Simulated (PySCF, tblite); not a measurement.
# C6H5BrCl radical: geometry, infrared bands and EPR parameters

Aim: predict the infrared bands and EPR parameters of C6H5BrCl radical (`C=C1C=C[C@@H](Br)[C]1Cl`).

The runs use tblite 0.8.0 and PySCF 2.14.0, with density-fitted response routines of our own; the level of theory stands in each step. All values are computed, except where a source is named. Atoms are numbered from 0 throughout.

## (1) The starting structure

13 atoms, charge 0, multiplicity 2; geometry from: force field or distance geometry start.

Bonds of the start (Å): C0–C1 1.34, C1–C2 1.44, C2–C3 1.33, C3–C4 1.50, C4–Br5 1.94, C4–C6 1.50, C6–Cl7 1.78, C6–C1 1.48, C0–H8 1.07, C0–H9 1.06, C2–H10 1.09, C3–H11 1.08, C4–H12 1.11.

## (2) Optimising the geometry with GFN2-xTB

The job: settings as JSON, then the geometry in Å.

```
{"job": {"kind": "relax", "xc": "GFN2-xTB", "basis": "xTB"}, "charge": 0, "multiplicity": 2}
C      2.152900     0.212500    -0.137600
C      0.838200     0.181600     0.092500
C     -0.107700     1.251800    -0.115200
C     -1.355700     0.804400     0.019500
C     -1.350500    -0.650900     0.372700
Br    -2.019400    -1.698100    -1.119200
C      0.085000    -0.972400     0.643600
Cl     0.616200    -2.463000    -0.163400
H      2.731000    -0.663500     0.078000
H      2.547900     1.117000    -0.527100
H      0.074800     2.291300    -0.368600
H     -2.255900     1.396200    -0.082200
H     -1.961000    -0.806500     1.289200
```

The run is started by

```sh
> OMP_NUM_THREADS=1 python probes_run.py task.json out
```

This one command runs all jobs of the session in turn.

Log:

```text
step      E/eV     max force
  0    -650.60910    3.103
  1    -650.82873    2.089
  2    -651.06035    1.001
  3    -651.16300    0.889
  4    -651.25944    0.794
  5    -651.31621    0.808
  6    -651.37952    0.632
  7    -651.42345    0.565
  8    -651.45356    0.502
  9    -651.48297    0.453
 10    -651.51837    0.494
 11    -651.54368    0.381
 12    -651.55545    0.268
 13    -651.56230    0.210
 14    -651.56885    0.267
 15    -651.57396    0.205
 16    -651.57754    0.151
 17    -651.58006    0.125
 18    -651.58193    0.117
 19    -651.58344    0.094
 20    -651.58464    0.094
 21    -651.58556    0.084
 22    -651.58647    0.090
 23    -651.58747    0.087
 24    -651.58835    0.088
 25    -651.58894    0.072
 26    -651.58932    0.045
 27    -651.58964    0.047
 28    -651.58995    0.045
 29    -651.59019    0.037
 30    -651.59035    0.027
 31    -651.59048    0.029
 32    -651.59062    0.031
 33    -651.59077    0.033
 34    -651.59097    0.043
 35    -651.59123    0.046
 36    -651.59157    0.048
 37    -651.59191    0.058
 38    -651.59220    0.050
 39    -651.59243    0.047
 40    -651.59264    0.038
 41    -651.59284    0.028
 42    -651.59300    0.031
 43    -651.59312    0.029
 44    -651.59322    0.027
 45    -651.59333    0.030
 46    -651.59342    0.025
 47    -651.59349    0.019
 48    -651.59354    0.014
 49    -651.59356    0.013
 50    -651.59359    0.014
 51    -651.59362    0.019
 52    -651.59365    0.018
 53    -651.59368    0.011
 54    -651.59369    0.008
```

Along the way: (not every step is listed)

```csv
step,energy from step 0 (eV),largest force (eV/Å)
0,0.0000,3.1025
1,-0.2196,2.0889
2,-0.4512,1.0009
3,-0.5539,0.8886
4,-0.6503,0.7938
5,-0.7071,0.8079
6,-0.7704,0.6324
7,-0.8143,0.5650
8,-0.8445,0.5020
12,-0.9463,0.2676
16,-0.9684,0.1512
20,-0.9755,0.0936
24,-0.9792,0.0883
28,-0.9809,0.0453
32,-0.9815,0.0308
36,-0.9825,0.0480
40,-0.9835,0.0383
44,-0.9841,0.0266
48,-0.9844,0.0142
49,-0.9845,0.0130
50,-0.9845,0.0137
51,-0.9845,0.0187
52,-0.9846,0.0185
53,-0.9846,0.0110
54,-0.9846,0.0083
```

Close pairs (by a distance rule), those that changed most:

```csv
bond,before (Å),after (Å),change (Å)
C4–Br5,1.942,2.077,+0.135
C6–Cl7,1.776,1.691,-0.085
C1–C6,1.484,1.416,-0.068
C4–C6,1.496,1.461,-0.034
C4–H12,1.112,1.087,-0.025
C1–C2,1.443,1.467,+0.024
C0–C1,1.335,1.356,+0.021
C0–H9,1.061,1.074,+0.013
```

The next job starts from the end point, and lists it.

## (3) Harmonic vibrations with GFN2-xTB

The job: settings as JSON, then the geometry in Å.

```
{"job": {"kind": "ir", "xc": "GFN2-xTB", "basis": "xTB"}, "charge": 0, "multiplicity": 2}
C      2.180979     0.261877    -0.189557
C      0.837700     0.163601    -0.034841
C     -0.130772     1.261849    -0.131538
C     -1.366932     0.814738     0.095142
C     -1.347257    -0.654906     0.319245
Br    -2.344771    -1.529539    -1.278319
C      0.075538    -0.986581     0.282383
Cl     0.680028    -2.544579     0.542045
H      2.817516    -0.599419    -0.095687
H      2.644742     1.205826    -0.409056
H      0.159463     2.272927    -0.348990
H     -2.282000     1.377085     0.079799
H     -1.928620    -1.042390     1.151646
```

Log:

```text
mode    cm-1     km/mol
  1      61.3      0.52
  2      91.1      1.19
  3     165.5      2.09
  4     200.9      0.61
  5     233.3     10.58
  6     282.1      1.52
  7     386.9      0.46
  8     462.3      4.89
  9     514.6      2.39
 10     593.5      0.45
 11     632.7      3.69
 12     679.2      2.75
 13     788.4      3.62
 14     808.2     40.51
 15     822.6      4.94
 16     871.2      1.66
 17     924.1      3.97
 18     999.0      1.95
 19    1050.8      4.27
 20    1054.1     74.54
 21    1099.5      3.15
 22    1131.2      1.57
 23    1231.5     13.59
 24    1265.3      3.06
 25    1314.2     13.55
 26    1389.0      1.74
 27    1554.0     15.90
 28    1623.8      0.33
 29    2992.8      3.83
 30    3123.2      3.03
 31    3140.8      6.81
 32    3155.2      8.45
 33    3160.5     20.38
```

Which atoms move in the most intense modes:

```csv
cm⁻¹,km/mol,atoms
233,10.6,"C4 27 %, C6 16 %, Br5 11 %, C0 10 %"
808,40.5,"H9 33 %, H8 29 %, C0 22 %"
1054,74.5,"H12 75 %, C6 13 %"
1232,13.6,"C4 40 %, C6 32 %, H12 13 %"
1314,13.6,"C1 46 %, C6 28 %"
1554,15.9,"C1 55 %, C0 35 %"
3155,8.4,"H11 48 %, H10 41 %"
3160,20.4,"H9 53 %, H8 34 %"
```

## (4) EPR parameters: B3LYP/def2-TZVP-core+pcH-1

Settings changed since step 3:

```diff
@@ -1,2 +1,2 @@
-{"job": {"kind": "ir", "xc": "GFN2-xTB", "basis": "xTB"}, "charge": 0, "multiplicity": 2}
+{"job": {"kind": "epr", "basis": "pcH-1"}, "charge": 0, "multiplicity": 2}
 C      2.180979     0.261877    -0.189557
```

With the program's defaults for keys left out, this is: UKS B3LYP, def2-TZVP-core on Br, pcH-1 on C Cl H, non-relativistic, mean-field spin-orbit, GIAO.

Log:

```text
UKS, coarse grid
  cycle   1  E = -3265.92498586  |g| = 1.58e+00
  cycle   2  E = -3265.89566298  |g| = 6.19e-01
  cycle   3  E = -3265.85001978  |g| = 5.37e-01
  cycle   4  E = -3265.97813715  |g| = 1.80e-01
  cycle   5  E = -3265.99380247  |g| = 3.94e-02
  cycle   6  E = -3265.99460297  |g| = 1.47e-02
  cycle   7  E = -3265.99476446  |g| = 4.72e-03
  cycle   8  E = -3265.99479069  |g| = 3.15e-03
  cycle   9  E = -3265.99480587  |g| = 1.47e-03
  cycle  10  E = -3265.99480869  |g| = 8.35e-04
UKS, final grid
  cycle   1  E = -3265.99482261  |g| = 1.15e-03
  cycle   2  E = -3265.99482151  |g| = 2.08e-03
  cycle   3  E = -3265.99482376  |g| = 2.51e-04
  cycle   4  E = -3265.99482391  |g| = 2.14e-04
  cycle   5  E = -3265.99482407  |g| = 1.21e-04
  cycle   6  E = -3265.99482408  |g| = 4.70e-05
  cycle   7  E = -3265.99482409  |g| = 1.24e-05
E = -3265.99482409 Eh   <S^2> = 0.7775 (exact 0.7500)
g shifts (ppm)      1          2          3
  rmc          -186       -186       -186
  gc              2         63         45
  oz_so         324       8281      28244
  total         139       8158      28103
hyperfine (MHz)  atom isotope    a_iso     a_fc   dipolar eigenvalues
    0   13C      36.97      37.06    -35.51    -34.08     69.58
    1   13C     -42.36     -42.39    -23.47      8.91     14.56
    2   13C       8.04       8.08     -4.43     -2.57      7.00
    3   13C      -6.50      -6.45    -10.67      4.47      6.20
    4   13C      -9.67      -9.37     -3.37     -0.00      3.38
    5  79Br      87.14      67.84   -107.79    -96.46    204.25
    6   13C      72.61      71.99    -58.78    -57.48    116.26
    7  35Cl       4.06       4.02    -21.96    -13.90     35.85
    8    1H     -28.53     -28.53    -14.00     -1.63     15.63
    9    1H     -29.77     -29.77    -17.28     -0.59     17.87
   10    1H      -4.40      -4.39     -1.92     -1.36      3.28
   11    1H       3.12       3.15     -1.18     -0.35      1.53
   12    1H      34.95      35.03     -4.55     -1.51      6.06
```

Wall time 4.2 min (1 thread of Arm Neoverse V2, shared host); peak memory 1.4 GiB.

Principal g values 2.00246, 2.01048, 2.03042; g(iso) = 2.01445, against 2.00232 for a free electron.

Hyperfine couplings, nucleus by nucleus at this fixed geometry (no averaging over rotations):

```csv
nuclei,isotope,a(iso) (MHz),"a(iso) (G, at g = 2.0023)",largest dipolar term (MHz)
Br5,79Br,87.1,31.1,204.2
C6,13C,72.6,25.9,116.3
C1,13C,-42.4,-15.1,-23.5
C0,13C,37.0,13.2,69.6
H12,1H,34.9,12.5,6.1
H9,1H,-29.8,-10.6,17.9
H8,1H,-28.5,-10.2,15.6
C4,13C,-9.7,-3.5,3.4
C2,13C,8.0,2.9,7.0
C3,13C,-6.5,-2.3,-10.7
H10,1H,-4.4,-1.6,3.3
Cl7,35Cl,4.1,1.4,35.9
H11,1H,3.1,1.1,1.5
```

Mulliken spin populations:

C0 0.48; C1 -0.21; C2 0.06; C3 -0.06; C4 -0.04; Br5 0.12; C6 0.62; Cl7 0.07; H8 -0.02; H9 -0.02; H10 0.00; H11 0.00; H12 0.01

In first order the couplings over 0.8 MHz of 79Br, 1H, 35Cl give 512 distinct lines over 133.6 G.

Orbitals, density, ELF and potential are computed afterwards from the orbital file.

ELF in a plane through or near 11 of the atoms.

Ten even steps from ' ' (0.00) to '@' (1.00):
```
                                                        
                                                        
                                                        
                      ::--..                            
                  ..%%@@@@@@--      ..--..              
                  ..@@@@@@@@**    --@@@@@@##            
        ..++**==    ++@@@@@@++==--##@@@@@@@@..          
      ..##@@@@@@**    ++++++--%%--::@@@@%%==            
      ..%%@@@@@@%%::::##%%====##::..**==..              
        --%%@@%%--**##..--**..::**@@##::                
          --****--==##..::%%==**++::::==..  ....        
        --@@@@@@@@==::++%%==--%%@@==++++........        
        ++@@@@@@@@--  ..====..****==--::....::::        
        ::%%@@%%::  ::++**####==..      ........        
                  --%%%%--++::%%**..                    
                ..++%%%%**..##@@%%==                    
                  ::==****######**--                    
                    ..::::--==--::..                    
                                                        
                                                        
```
The map spans 10.9 Å across and 10.5 Å up, centred on the molecule. Atoms in the plane (x, y in Å): C0 (-2.2, -0.1), C1 (-0.9, 0.0), C2 (-0.1, 1.3), C3 (1.2, 1.0), C4 (1.5, -0.4), C6 (0.1, -1.0), Cl7 (-0.2, -2.7), H8 (-2.7, -1.1), H9 (-2.8, 0.8), H10 (-0.6, 2.2), H11 (2.0, 1.7).

log10 of the density (e/Å³) in the same plane.

Ten even steps from '0' (-4.0) to '9' (1.7):
```
0000000000000000000000000000
0000000000000000000000000000
0000000000011110000000000000
0000000001222221111100000000
0000000012344443333322100000
0000012223466654445543210000
0001233434567766667654310000
0012345554567987777654310000
0022457766667777787644321000
0023456777788766776544332100
0022456797787766787655432211
0012456776667787777655433210
0012356765556777666555432210
0001244444566776544444332110
0000122334677976643333321100
0000001234567776543222110000
0000000123456665432110000000
0000000012344444332000000000
0000000001222332210000000000
0000000000000111000000000000
```
The map spans 10.9 Å across and 10.5 Å up, centred on the molecule. Atoms in the plane (x, y in Å): C0 (-2.2, -0.1), C1 (-0.9, 0.0), C2 (-0.1, 1.3), C3 (1.2, 1.0), C4 (1.5, -0.4), C6 (0.1, -1.0), Cl7 (-0.2, -2.7), H8 (-2.7, -1.1), H9 (-2.8, 0.8), H10 (-0.6, 2.2), H11 (2.0, 1.7).

On the surface of density 0.002 e/bohr³ the electrostatic potential runs from -0.79 V near Br5 to 1.22 V near H10.

The spin density lies nearest to C6 36 %; C0 22 %; Br5 9 %; C1 8 % (beta excess).

## (5) Results

| quantity | value |
| --- | --- |
| strongest single infrared mode (GFN2-xTB) | 1054 cm⁻¹, 75 km/mol |
| zero-point energy (GFN2-xTB) | 54.0 kcal/mol |
| g(iso) (B3LYP) | 2.01445 |
| ⟨S²⟩ | 0.777 (exact 0.75) |
| largest a(iso) | 79Br on Br5, 87.1 MHz |
| potential on the surface of density 0.002 e/bohr³, 1st and 99th percentile | -0.79 V and 1.22 V |

What this shows: Relaxing lowered the energy by 0.985 eV in 54 steps; the close pair that moved most is C4–Br5, from 1.942 to 2.077 Å. No mode is imaginary among the 33: a minimum at this level. GFN2-xTB is a fitted tight-binding method: band positions and strengths are rough. Its intensities can rank the bands wrongly. The largest spin populations lie on C6 (0.62 e), C0 (0.48 e). The isotropic g lies 12.1 ppt above the free-electron value. The hyperfine terms hold no scalar relativity, which the heavier nuclei need. The conformer search found further structures of the same energy, which may be mirror or relabelled copies of this one.
